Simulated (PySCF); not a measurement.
# CH3BCl2OSi: core binding energies at several levels of theory, part 2 of 4

PySCF 2.14.0. Atoms count from 0.

## (5) Core holes by ΔSCF: PBE0, X2C

The job: settings as JSON, then the geometry in Å.

```
{"job": {"kind": "xps", "xc": "PBE0"}, "charge": 0, "multiplicity": 1}
O     -0.367373     1.357924    -0.962480
C     -0.566179     0.506745    -0.132537
Si     0.897139    -0.392486     0.775070
B      2.557662     0.419769    -0.037041
Cl     3.210585     1.906546     0.602366
Cl     3.312759    -0.306819    -1.431758
H     -1.621347     0.214978     0.132629
H      0.755431    -0.131042     2.241621
H      0.754042    -1.862432     0.534265
```

With the program's defaults for keys left out, this is: delta-SCF UKS PBE0, pcX-2 on the ionised atom, pcseg-1 elsewhere, spin-free X2C.

The log of the run:

```text
ground state, core basis on atom 0 (O), 142 functions
  cycle   1  E = -1352.31704513  |g| = 7.79e-01
  cycle   2  E = -1351.81876673  |g| = 1.75e+00
  cycle   3  E = -1352.44160522  |g| = 9.26e-02
  cycle   4  E = -1352.44231665  |g| = 7.96e-02
  cycle   5  E = -1352.44404192  |g| = 1.22e-02
  cycle   6  E = -1352.44408143  |g| = 3.31e-03
  cycle   7  E = -1352.44408134  |g| = 6.78e-04
  cycle   8  E = -1352.44408295  |g| = 1.47e-04
  E(ground) = -1352.44391186 Eh
hole in O 1s of atom 0
  cycle   1  E = -1331.84460352  |g| = 2.23e+00
  cycle   2  E = -1330.59445832  |g| = 2.29e+00
  cycle   3  E = -1332.27402008  |g| = 7.54e-01
  cycle   4  E = -1332.63061634  |g| = 3.26e-01
  cycle   5  E = -1332.66984716  |g| = 1.16e-01
  cycle   6  E = -1332.67570369  |g| = 2.82e-02
  cycle   7  E = -1332.67612430  |g| = 9.22e-03
  cycle   8  E = -1332.67618083  |g| = 3.26e-03
  cycle   9  E = -1332.67619231  |g| = 7.60e-04
  cycle  10  E = -1332.67619463  |g| = 3.56e-04
  E(ion) = -1332.67597498 Eh   <S^2> = 0.7618   hole on atom = 1.000   binding energy = 537.913 eV
ground state, core basis on atom 1 (C), 142 functions
  cycle   1  E = -1352.41987735  |g| = 8.23e-02
  cycle   2  E = -1352.41762102  |g| = 1.24e-01
  cycle   3  E = -1352.42041796  |g| = 2.49e-02
  cycle   4  E = -1352.42053830  |g| = 1.64e-03
  cycle   5  E = -1352.42053914  |g| = 2.57e-04
  E(ground) = -1352.42034111 Eh
hole in C 1s of atom 1
  cycle   1  E = -1341.09804793  |g| = 1.50e+00
  cycle   2  E = -1339.02084851  |g| = 2.16e+00
  cycle   3  E = -1341.37761376  |g| = 6.72e-01
  cycle   4  E = -1341.56767069  |g| = 4.64e-01
  cycle   5  E = -1341.63847103  |g| = 1.86e-01
  cycle   6  E = -1341.65228725  |g| = 2.55e-02
  cycle   7  E = -1341.65268681  |g| = 1.24e-02
  cycle   8  E = -1341.65285644  |g| = 7.15e-03
  cycle   9  E = -1341.65295487  |g| = 4.50e-03
  cycle  10  E = -1341.65308587  |g| = 2.27e-03
  cycle  11  E = -1341.65310608  |g| = 1.18e-03
  cycle  12  E = -1341.65310842  |g| = 3.80e-04
  E(ion) = -1341.65286247 Eh   <S^2> = 0.8105   hole on atom = 1.000   binding energy = 292.998 eV
ground state, core basis on atom 2 (Si), 153 functions
  cycle   1  E = -1352.48012983  |g| = 2.07e-01
  cycle   2  E = -1352.48015257  |g| = 2.75e-02
  cycle   3  E = -1352.48008324  |g| = 3.00e-02
  cycle   4  E = -1352.48024817  |g| = 1.09e-02
  cycle   5  E = -1352.48027277  |g| = 1.46e-03
  cycle   6  E = -1352.48027103  |g| = 2.24e-04
  E(ground) = -1352.48024716 Eh
hole in Si 1s of atom 2
  cycle   1  E = -1283.60978191  |g| = 4.39e+00
  cycle   2  E = -1283.84928826  |g| = 2.00e+00
  cycle   3  E = -1284.27840735  |g| = 9.27e-01
  cycle   4  E = -1284.57980366  |g| = 5.44e-01
  cycle   5  E = -1284.68640751  |g| = 1.47e-01
  cycle   6  E = -1284.69584738  |g| = 4.62e-02
  cycle   7  E = -1284.69699196  |g| = 1.24e-02
  cycle   8  E = -1284.69708177  |g| = 2.71e-03
  cycle   9  E = -1284.69708703  |g| = 5.86e-04
  cycle  10  E = -1284.69708691  |g| = 1.98e-04
  E(ion) = -1284.69704167 Eh   <S^2> = 0.7521   hole on atom = 1.000   binding energy = 1844.475 eV
hole in Si 2p of atom 2
  cycle   1  E = -1348.21814144  |g| = 1.22e+00
  cycle   2  E = -1348.12953175  |g| = 1.07e+00
  cycle   3  E = -1348.45481281  |g| = 4.73e-01
  cycle   4  E = -1348.54514576  |g| = 1.43e-01
  cycle   5  E = -1348.55156425  |g| = 5.52e-02
  cycle   6  E = -1348.55310464  |g| = 1.67e-02
  cycle   7  E = -1348.55326656  |g| = 2.82e-03
  cycle   8  E = -1348.55327117  |g| = 8.99e-04
  cycle   9  E = -1348.55327230  |g| = 3.54e-04
  E(ion) = -1348.55320004 Eh   <S^2> = 0.7542   hole on atom = 1.002   binding energy = 106.860 eV
  2p3/2 = 106.645 eV   2p1/2 = 107.260 eV
ground state, core basis on atom 3 (B), 142 functions
  cycle   1  E = -1352.41310181  |g| = 5.09e-02
  cycle   2  E = -1352.41290886  |g| = 3.71e-02
  cycle   3  E = -1352.41320401  |g| = 1.97e-02
  cycle   4  E = -1352.41330987  |g| = 4.57e-03
  cycle   5  E = -1352.41331534  |g| = 5.92e-04
  cycle   6  E = -1352.41331487  |g| = 4.01e-05
  E(ground) = -1352.41339683 Eh
hole in B 1s of atom 3
  cycle   1  E = -1344.70000131  |g| = 1.18e+00
  cycle   2  E = -1342.51514570  |g| = 2.18e+00
  cycle   3  E = -1344.96133542  |g| = 5.99e-01
  cycle   4  E = -1345.07136443  |g| = 4.24e-01
  cycle   5  E = -1345.13196810  |g| = 1.58e-01
  cycle   6  E = -1345.14400407  |g| = 3.41e-02
  cycle   7  E = -1345.14459925  |g| = 2.79e-02
  cycle   8  E = -1345.14516152  |g| = 1.07e-02
  cycle   9  E = -1345.14533350  |g| = 8.52e-03
  cycle  10  E = -1345.14542500  |g| = 3.78e-03
  cycle  11  E = -1345.14543691  |g| = 8.97e-04
  cycle  12  E = -1345.14543833  |g| = 4.44e-04
  E(ion) = -1345.14552922 Eh   <S^2> = 1.0466   hole on atom = 1.000   binding energy = 197.769 eV
ground state, core basis on atom 4 (Cl), 153 functions
  cycle   1  E = -1352.60199706  |g| = 3.24e-01
  cycle   2  E = -1352.60211832  |g| = 3.22e-02
  cycle   3  E = -1352.60210447  |g| = 2.25e-02
  cycle   4  E = -1352.60217816  |g| = 9.04e-03
  cycle   5  E = -1352.60219615  |g| = 2.33e-03
  cycle   6  E = -1352.60219660  |g| = 3.92e-04
  E(ground) = -1352.60200607 Eh
hole in Cl 1s of atom 4
  cycle   1  E = -1247.48980676  |g| = 5.51e+00
  cycle   2  E = -1247.75044243  |g| = 2.16e+00
  cycle   3  E = -1248.35496092  |g| = 8.56e-01
  cycle   4  E = -1248.68225284  |g| = 3.33e-01
  cycle   5  E = -1248.72505756  |g| = 1.92e-01
  cycle   6  E = -1248.73974867  |g| = 5.46e-02
  cycle   7  E = -1248.74099408  |g| = 1.46e-02
  cycle   8  E = -1248.74110982  |g| = 4.91e-03
  cycle   9  E = -1248.74112605  |g| = 9.45e-04
  cycle  10  E = -1248.74112639  |g| = 3.20e-04
  E(ion) = -1248.74080061 Eh   <S^2> = 0.7512   hole on atom = 1.000   binding energy = 2826.207 eV
hole in Cl 2p of atom 4
  cycle   1  E = -1344.54080042  |g| = 1.66e+00
  cycle   2  E = -1344.51071205  |g| = 1.22e+00
  cycle   3  E = -1344.93991189  |g| = 3.16e-01
  cycle   4  E = -1344.99219143  |g| = 1.51e-01
  cycle   5  E = -1345.00430905  |g| = 4.81e-02
  cycle   6  E = -1345.00521816  |g| = 2.29e-02
  cycle   7  E = -1345.00542319  |g| = 4.97e-03
  cycle   8  E = -1345.00543529  |g| = 1.48e-03
  cycle   9  E = -1345.00543675  |g| = 4.87e-04
  E(ion) = -1345.00521990 Eh   <S^2> = 0.7523   hole on atom = 1.001   binding energy = 206.719 eV
  2p3/2 = 206.083 eV   2p1/2 = 207.729 eV
```

Wall time 40 s (1 thread of Arm Neoverse V2, shared host); peak memory 0.62 GiB.

The holes in one table. −ε is the ground-state orbital energy:

```tsv
hole	stands for	environment	ΔSCF (eV; 2p as the shell's mean)	−ε (eV)	⟨S²⟩
O1s on O0	O0	carbonyl oxygen	537.91	523.7	0.762
C1s on C1	C1	carbonyl carbon	293.00	281.1	0.811
Si1s on Si2	Si2	silicon bonded to C, B, 2 H	1844.47	1807.0	0.752
Si2p on Si2	Si2	silicon bonded to C, B, 2 H	106.85	100.0	0.754
B1s on B3	B3	boron bonded to 2 Cl, Si	197.77 (doubtful)	187.8	1.047
Cl1s on Cl4	Cl4, Cl5	chlorine bonded to B	2826.21	2777.8	0.751
Cl2p on Cl4	Cl4, Cl5	chlorine bonded to B	206.63	198.2	0.752
```

Each hole run stands for the others of its class of like atoms.

Doubtful: the ion did not converge, its hole moved, or its ⟨S²⟩ is well above 0.75.

With the spin-orbit splitting: Si2 2p3/2 106.64, 2p1/2 107.26 eV; Cl4 2p3/2 206.08, 2p1/2 207.73 eV. The table gives each 2p level as the mean over the whole 2p shell (two parts 2p3/2, one part 2p1/2), which differs a little from the single hole in the log.

## (6) X-ray photoelectron lines: PBE, X2C

Same as in step 5 but for these lines:

```diff
@@ -1,2 +1,2 @@
-{"job": {"kind": "xps", "xc": "PBE0"}, "charge": 0, "multiplicity": 1}
+{"job": {"kind": "xps", "xc": "PBE"}, "charge": 0, "multiplicity": 1}
 O     -0.367373     1.357924    -0.962480
```

Method: delta-SCF UKS PBE, pcX-2 on the ionised atom, pcseg-1 elsewhere, spin-free X2C.

The log of the run:

```text
ground state, core basis on atom 0 (O), 142 functions
  cycle   1  E = -1352.22180526  |g| = 8.17e-01
  cycle   2  E = -1349.45990360  |g| = 2.77e+00
  cycle   3  E = -1352.29686929  |g| = 3.97e-01
  cycle   4  E = -1352.33729693  |g| = 2.42e-01
  cycle   5  E = -1352.34733837  |g| = 1.21e-01
  cycle   6  E = -1352.35134934  |g| = 3.16e-02
  cycle   7  E = -1352.35159961  |g| = 1.23e-02
  cycle   8  E = -1352.35164305  |g| = 2.95e-03
  cycle   9  E = -1352.35164755  |g| = 6.03e-04
  cycle  10  E = -1352.35164539  |g| = 1.89e-04
  E(ground) = -1352.35136572 Eh
hole in O 1s of atom 0
  cycle   1  E = -1331.76178670  |g| = 2.24e+00
  cycle   2  E = -1329.73947740  |g| = 2.68e+00
  cycle   3  E = -1331.47171310  |g| = 1.16e+00
  cycle   4  E = -1331.35068705  |g| = 1.07e+00
  cycle   5  E = -1332.41190882  |g| = 5.03e-01
  cycle   6  E = -1332.55420339  |g| = 2.26e-01
  cycle   7  E = -1332.58780064  |g| = 9.25e-02
  cycle   8  E = -1332.59272634  |g| = 5.46e-02
  cycle   9  E = -1332.59426654  |g| = 2.31e-02
  cycle  10  E = -1332.59466651  |g| = 3.65e-03
  cycle  11  E = -1332.59467795  |g| = 1.22e-03
  cycle  12  E = -1332.59467820  |g| = 4.39e-04
  E(ion) = -1332.59434854 Eh   <S^2> = 0.7613   hole on atom = 1.000   binding energy = 537.616 eV
ground state, core basis on atom 1 (C), 142 functions
  cycle   1  E = -1352.32691137  |g| = 9.80e-02
  cycle   2  E = -1352.31948807  |g| = 2.05e-01
  cycle   3  E = -1352.32736958  |g| = 4.56e-02
  cycle   4  E = -1352.32777094  |g| = 7.67e-03
  cycle   5  E = -1352.32778940  |g| = 6.99e-04
  cycle   6  E = -1352.32778629  |g| = 2.53e-04
  E(ground) = -1352.32745653 Eh
hole in C 1s of atom 1
  cycle   1  E = -1341.02287503  |g| = 1.51e+00
  cycle   2  E = -1338.12590923  |g| = 2.57e+00
  cycle   3  E = -1339.19923358  |g| = 1.47e+00
  cycle   4  E = -1340.26964109  |g| = 1.29e+00
  cycle   5  E = -1341.53044193  |g| = 3.23e-01
  cycle   6  E = -1341.27668894  |g| = 5.73e-01
  cycle   7  E = -1341.56810872  |g| = 1.52e-01
  cycle   8  E = -1341.57247696  |g| = 1.15e-01
  cycle   9  E = -1341.57983975  |g| = 5.21e-02
  cycle  10  E = -1341.58174386  |g| = 2.60e-02
  cycle  11  E = -1341.58144237  |g| = 3.03e-02
  cycle  12  E = -1341.58225165  |g| = 8.63e-03
  cycle  13  E = -1341.58230520  |g| = 3.36e-03
  cycle  14  E = -1341.58228925  |g| = 4.87e-03
  cycle  15  E = -1341.58231439  |g| = 6.77e-04
  cycle  16  E = -1341.58231383  |g| = 6.73e-04
  cycle  17  E = -1341.58231411  |g| = 1.96e-04
  E(ion) = -1341.58192273 Eh   <S^2> = 0.8338   hole on atom = 1.000   binding energy = 292.401 eV
ground state, core basis on atom 2 (Si), 153 functions
  cycle   1  E = -1352.38842507  |g| = 2.66e-01
  cycle   2  E = -1352.38828002  |g| = 4.78e-02
  cycle   3  E = -1352.38715485  |g| = 8.35e-02
  cycle   4  E = -1352.38845534  |g| = 3.03e-02
  cycle   5  E = -1352.38862264  |g| = 5.69e-03
  cycle   6  E = -1352.38863137  |g| = 1.05e-03
  cycle   7  E = -1352.38862820  |g| = 2.70e-04
  E(ground) = -1352.38853489 Eh
hole in Si 1s of atom 2
  cycle   1  E = -1283.55492660  |g| = 4.42e+00
  cycle   2  E = -1282.63539062  |g| = 2.71e+00
  cycle   3  E = -1283.01235855  |g| = 1.72e+00
  cycle   4  E = -1284.35444035  |g| = 8.52e-01
  cycle   5  E = -1284.54445986  |g| = 4.71e-01
  cycle   6  E = -1284.63334392  |g| = 1.81e-01
  cycle   7  E = -1284.65043391  |g| = 5.26e-02
  cycle   8  E = -1284.65199668  |g| = 1.57e-02
  cycle   9  E = -1284.65213834  |g| = 3.74e-03
  cycle  10  E = -1284.65214671  |g| = 1.06e-03
  cycle  11  E = -1284.65214724  |g| = 1.77e-04
  E(ion) = -1284.65201751 Eh   <S^2> = 0.7516   hole on atom = 1.000   binding energy = 1843.205 eV
hole in Si 2p of atom 2
  cycle   1  E = -1348.13930634  |g| = 1.23e+00
  cycle   2  E = -1347.26722853  |g| = 1.69e+00
  cycle   3  E = -1348.09711641  |g| = 9.13e-01
  cycle   4  E = -1348.44567858  |g| = 2.81e-01
  cycle   5  E = -1348.46128375  |g| = 1.69e-01
  cycle   6  E = -1348.47613508  |g| = 6.23e-02
  cycle   7  E = -1348.47825029  |g| = 1.46e-02
  cycle   8  E = -1348.47835167  |g| = 5.05e-03
  cycle   9  E = -1348.47836394  |g| = 1.12e-03
  cycle  10  E = -1348.47836573  |g| = 1.82e-04
  E(ion) = -1348.47820409 Eh   <S^2> = 0.7526   hole on atom = 1.002   binding energy = 106.406 eV
  2p3/2 = 106.186 eV   2p1/2 = 106.809 eV
ground state, core basis on atom 3 (B), 142 functions
  cycle   1  E = -1352.31947601  |g| = 6.33e-02
  cycle   2  E = -1352.31848063  |g| = 6.59e-02
  cycle   3  E = -1352.31941637  |g| = 3.68e-02
  cycle   4  E = -1352.31976868  |g| = 1.43e-02
  cycle   5  E = -1352.31980793  |g| = 2.75e-03
  cycle   6  E = -1352.31981165  |g| = 1.63e-04
  E(ground) = -1352.31985687 Eh
hole in B 1s of atom 3
  cycle   1  E = -1344.62606773  |g| = 1.19e+00
  cycle   2  E = -1341.54979157  |g| = 2.58e+00
  cycle   3  E = -1344.84857855  |g| = 6.80e-01
  cycle   4  E = -1343.69129649  |g| = 1.35e+00
  cycle   5  E = -1345.02741646  |g| = 2.75e-01
  cycle   6  E = -1344.85709472  |g| = 4.88e-01
  cycle   7  E = -1345.06762780  |g| = 1.40e-01
  cycle   8  E = -1344.95915786  |g| = 3.66e-01
  cycle   9  E = -1345.00330235  |g| = 2.90e-01
  cycle  10  E = -1345.03181809  |g| = 2.38e-01
  cycle  11  E = -1345.02674367  |g| = 2.48e-01
  cycle  12  E = -1345.02170010  |g| = 2.59e-01
  cycle  13  E = -1345.02790495  |g| = 2.47e-01
  cycle  14  E = -1345.05445929  |g| = 1.78e-01
  cycle  15  E = -1345.08096018  |g| = 5.86e-02
  cycle  16  E = -1345.08343091  |g| = 2.74e-02
  cycle  17  E = -1345.08403177  |g| = 8.45e-03
  cycle  18  E = -1345.08407896  |g| = 1.15e-03
  cycle  19  E = -1345.08407596  |g| = 1.77e-03
  cycle  20  E = -1345.08407999  |g| = 8.99e-04
  cycle  21  E = -1345.08408037  |g| = 4.02e-04
  E(ion) = -1345.08412786 Eh   <S^2> = 1.0517   hole on atom = 1.000   binding energy = 196.894 eV
ground state, core basis on atom 4 (Cl), 153 functions
  cycle   1  E = -1352.51108040  |g| = 4.14e-01
  cycle   2  E = -1352.51117266  |g| = 5.04e-02
  cycle   3  E = -1352.51081658  |g| = 5.36e-02
  cycle   4  E = -1352.51116938  |g| = 3.24e-02
  cycle   5  E = -1352.51138130  |g| = 7.76e-03
  cycle   6  E = -1352.51139530  |g| = 1.46e-03
  cycle   7  E = -1352.51139497  |g| = 2.18e-04
  E(ground) = -1352.51110296 Eh
hole in Cl 1s of atom 4
  cycle   1  E = -1247.44406226  |g| = 5.56e+00
  cycle   2  E = -1245.65577045  |g| = 2.88e+00
  cycle   3  E = -1231.03082937  |g| = 3.52e+00
  cycle   4  E = -1248.20393602  |g| = 8.30e-01
  cycle   5  E = -1247.83591100  |g| = 1.35e+00
  cycle   6  E = -1248.64116592  |g| = 3.09e-01
  cycle   7  E = -1248.67504345  |g| = 2.32e-01
  cycle   8  E = -1248.70309295  |g| = 7.51e-02
  cycle   9  E = -1248.70602437  |g| = 5.01e-02
  cycle  10  E = -1248.70668319  |g| = 3.25e-02
  cycle  11  E = -1248.70759191  |g| = 3.49e-03
  cycle  12  E = -1248.70759779  |g| = 1.18e-03
  cycle  13  E = -1248.70760010  |g| = 2.26e-04
  E(ion) = -1248.70712741 Eh   <S^2> = 0.7510   hole on atom = 1.000   binding energy = 2824.650 eV
hole in Cl 2p of atom 4
  cycle   1  E = -1344.46278832  |g| = 1.67e+00
  cycle   2  E = -1342.30945778  |g| = 2.08e+00
  cycle   3  E = -1342.27385946  |g| = 1.66e+00
  cycle   4  E = -1344.84876269  |g| = 3.70e-01
  cycle   5  E = -1344.85939120  |g| = 3.68e-01
  cycle   6  E = -1344.91889793  |g| = 1.55e-01
  cycle   7  E = -1344.93101279  |g| = 6.17e-02
  cycle   8  E = -1344.93319141  |g| = 1.77e-02
  cycle   9  E = -1344.93336862  |g| = 8.47e-03
  cycle  10  E = -1344.93341610  |g| = 2.85e-03
  cycle  11  E = -1344.93342254  |g| = 4.37e-04
  E(ion) = -1344.93309623 Eh   <S^2> = 0.7514   hole on atom = 1.001   binding energy = 206.208 eV
  2p3/2 = 205.549 eV   2p1/2 = 207.210 eV
```

It took 19 s on 1 thread of Arm Neoverse V2, shared host; peak memory 0.49 GiB.

The holes in one table. −ε is the ground-state orbital energy:

```tsv
hole	stands for	environment	ΔSCF (eV; 2p as the shell's mean)	−ε (eV)	⟨S²⟩
O1s on O0	O0	carbonyl oxygen	537.62	511.3	0.761
C1s on C1	C1	carbonyl carbon	292.40	271.7	0.834
Si1s on Si2	Si2	silicon bonded to C, B, 2 H	1843.20	1783.7	0.752
Si2p on Si2	Si2	silicon bonded to C, B, 2 H	106.39	94.4	0.753
B1s on B3	B3	boron bonded to 2 Cl, Si	196.89 (doubtful)	180.0	1.052
Cl1s on Cl4	Cl4, Cl5	chlorine bonded to B	2824.65	2749.1	0.751
Cl2p on Cl4	Cl4, Cl5	chlorine bonded to B	206.10	190.9	0.751
```

Each hole run stands for the others of its class of like atoms.

Doubtful: the ion did not converge, its hole moved, or its ⟨S²⟩ is well above 0.75. Rows just under that mark are hardly safer.

With the spin-orbit splitting: Si2 2p3/2 106.19, 2p1/2 106.81 eV; Cl4 2p3/2 205.55, 2p1/2 207.21 eV. The table gives each 2p level as the mean over the whole 2p shell (two parts 2p3/2, one part 2p1/2), which differs a little from the single hole in the log.

[end of part 2 of 4]
